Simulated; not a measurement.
# PBE/cc-pVDZ run of CH6GeSi (SMILES [CH2]1[SiH2][GeH2]1)

Aim: the vertical ionisation energy of CH6GeSi at PBE/cc-pVDZ, from 2 runs. 

The results are computed with an electronic-structure code.

65 further runs of the same task are left out: 65 set aside as unsound or not needed. Runs told in other sessions of the task aren't counted.

**1. The structure to begin with**

The species is CH6GeSi (9 atoms), meant as a singlet with charge 0. As SMILES, `[CH2]1[SiH2][GeH2]1`. Geometry: relaxed at PBE0-D4/def2-TZVP.

Bond lengths: C1–Si2 1.880 Å, C1–Ge3 2.007 Å, Si2–Ge3 2.297 Å, C1–H4 1.087 Å, C1–H5 1.087 Å, Si2–H6 1.482 Å, Si2–H7 1.482 Å, Ge3–H8 1.529 Å, Ge3–H9 1.529 Å. Some angles: C1–Si2–Ge3 56.4°, Si2–C1–Ge3 72.4°, C1–Ge3–Si2 51.3°, C1–Si2–H6 117.1°, C1–Si2–H7 117.1°, Ge3–Si2–H6 121.0°, Ge3–Si2–H7 120.9°, Si2–C1–H4 117.9°, Si2–C1–H5 117.9°, Ge3–C1–H4 115.8°.

**2. The energy at PBE/cc-pVDZ**

Contents of in.yaml:

```yaml
crystal:
  periodic: [false, false, false]
  atoms:
    - {symbol: C, position_ang: [-0.726700, 0.082100, -0.693700]}
    - {symbol: Si, position_ang: [0.887500, 0.879500, -0.151400]}
    - {symbol: Ge, position_ang: [-0.040700, -0.948100, 0.885700]}
    - {symbol: H, position_ang: [-1.647500, 0.636600, -0.532900]}
    - {symbol: H, position_ang: [-0.737600, -0.453300, -1.639500]}
    - {symbol: H, position_ang: [0.802100, 2.227300, 0.458900]}
    - {symbol: H, position_ang: [2.050400, 0.731400, -1.058000]}
    - {symbol: H, position_ang: [0.399400, -2.377500, 0.568600]}
    - {symbol: H, position_ang: [-0.898400, -0.824300, 2.145300]}
basis:
  gaussian: {orbitals: cc-pVDZ}
hamiltonian: {xc: pbe}
accuracy: high
output: {orbitals: {seedname: orbitals}}
```

Launch:

```bash
$ dft run in.yaml --threads 1 --pin off --max-ram 3480MiB --events-out events.jsonl --progress --plain --runs-dir runs
```

The program printed:

```text
Warning: RAYON_NUM_THREADS=1 ignored (pool sized by the plan → 1); use --threads N
Functional definition: PBE
  name "PBE"
  parameter kappa = 0.804
  parameter beta = 0.06672455060314922
  exchange = pbe_x(kappa = kappa, mu = beta*pi^2/3)
  correlation = pbe_c(beta = beta)
2079 factors; integrals over basis functions are off by at most 4.8e-9 eV
mean field evaluation 1: about -65505.4053 eV, gradient 5.7e1 eV
mean field evaluation 2: about -65481.0181 eV, gradient 9.5e1 eV
mean field evaluation 4: about -65513.9075 eV, gradient 3.9e0 eV
mean field evaluation 8: about -65513.9656 eV, gradient 1.4e-1 eV
mean field evaluation 16: about -65513.9656 eV, gradient 6.9e-6 eV
mean field -65513.96564361 eV, -2407.5938304419 hartree, gradient 7.6e-8 eV, S^2 0.000000; 0 other end points of the search recorded, 0 dependent functions left out
reference -65513.96564712 eV, -2407.5938305708 hartree; 29, 29 occupied and 60, 60 virtual orbitals, 2079 factors
Total energy: -65513.96564712 eV, -2407.5938305708 hartree
```

Run time: 6.9 s. Hardware: 1 thread of Arm Neoverse V2, shared host; peak memory 0.24 GiB.

**3. The doublet cation at the same level**

in.yaml, as its differences from that of step 2:

```diff
@@ -13,5 +13,12 @@
 basis:
-  gaussian: {orbitals: cc-pVDZ}
-hamiltonian: {xc: pbe}
+  gaussian:
+    orbitals: cc-pVDZ
+total_charge: 1
+hamiltonian:
+  xc: pbe
+output:
+  orbitals: {seedname: orbitals}
 accuracy: high
-output: {orbitals: {seedname: orbitals}}
+magnetization:
+  spin_polarized: true
+  initial_magnetization: 1
```

Launch:

```bash
$ dft run in.yaml --threads 1 --pin off --max-ram 3480MiB --events-out events.jsonl --progress --plain --runs-dir runs
```

The program printed:

```text
Warning: RAYON_NUM_THREADS=1 ignored (pool sized by the plan → 1); use --threads N
Functional definition: PBE
  name "PBE"
  parameter kappa = 0.804
  parameter beta = 0.06672455060314922
  exchange = pbe_x(kappa = kappa, mu = beta*pi^2/3)
  correlation = pbe_c(beta = beta)
2077 factors; integrals over basis functions are off by at most 4.8e-9 eV
mean field evaluation 1: about -65490.4961 eV, gradient 5.4e1 eV
mean field evaluation 2: about -65441.6518 eV, gradient 8.5e1 eV
mean field evaluation 4: about -65505.1543 eV, gradient 6.1e0 eV
mean field evaluation 8: about -65505.4492 eV, gradient 2.8e-1 eV
mean field evaluation 16: about -65505.4502 eV, gradient 1.7e-4 eV
mean field -65505.45018286 eV, -2407.2808930314 hartree, gradient 1.2e-8 eV, S^2 0.752034; 1 other end points of the search recorded, 0 dependent functions left out
reference -65505.45018662 eV, -2407.2808931694 hartree; 29, 28 occupied and 60, 61 virtual orbitals, 2077 factors
Total energy: -65505.45018662 eV, -2407.2808931694 hartree
```

Wall time 12 s (1 thread of Arm Neoverse V2, shared host); peak memory 0.3 GiB.

**4. Results**

At PBE/cc-pVDZ:

| quantity | value |
| --- | --- |
| singlet CH6GeSi: total energy | -2407.59383 Eh |
| singlet CH6GeSi: HOMO energy | -5.54 eV |
| singlet CH6GeSi: LUMO energy | -0.92 eV |
| singlet CH6GeSi: HOMO–LUMO gap | 4.62 eV |
| doublet cation: total energy | -2407.28089 Eh |
| doublet cation: HOMO energy (highest over α and β) | -12.44 eV |
| doublet cation: LUMO energy (lowest over α and β) | -11.45 eV |
| doublet cation: ⟨S²⟩ | 0.752 |
| vertical ionisation energy (to the doublet cation) | 8.515 eV |

The vertical ionisation energy comes to 8.52 eV (822 kJ/mol). −ε(HOMO) before ionisation, 5.54 eV, is 2.98 eV below this ionisation energy.
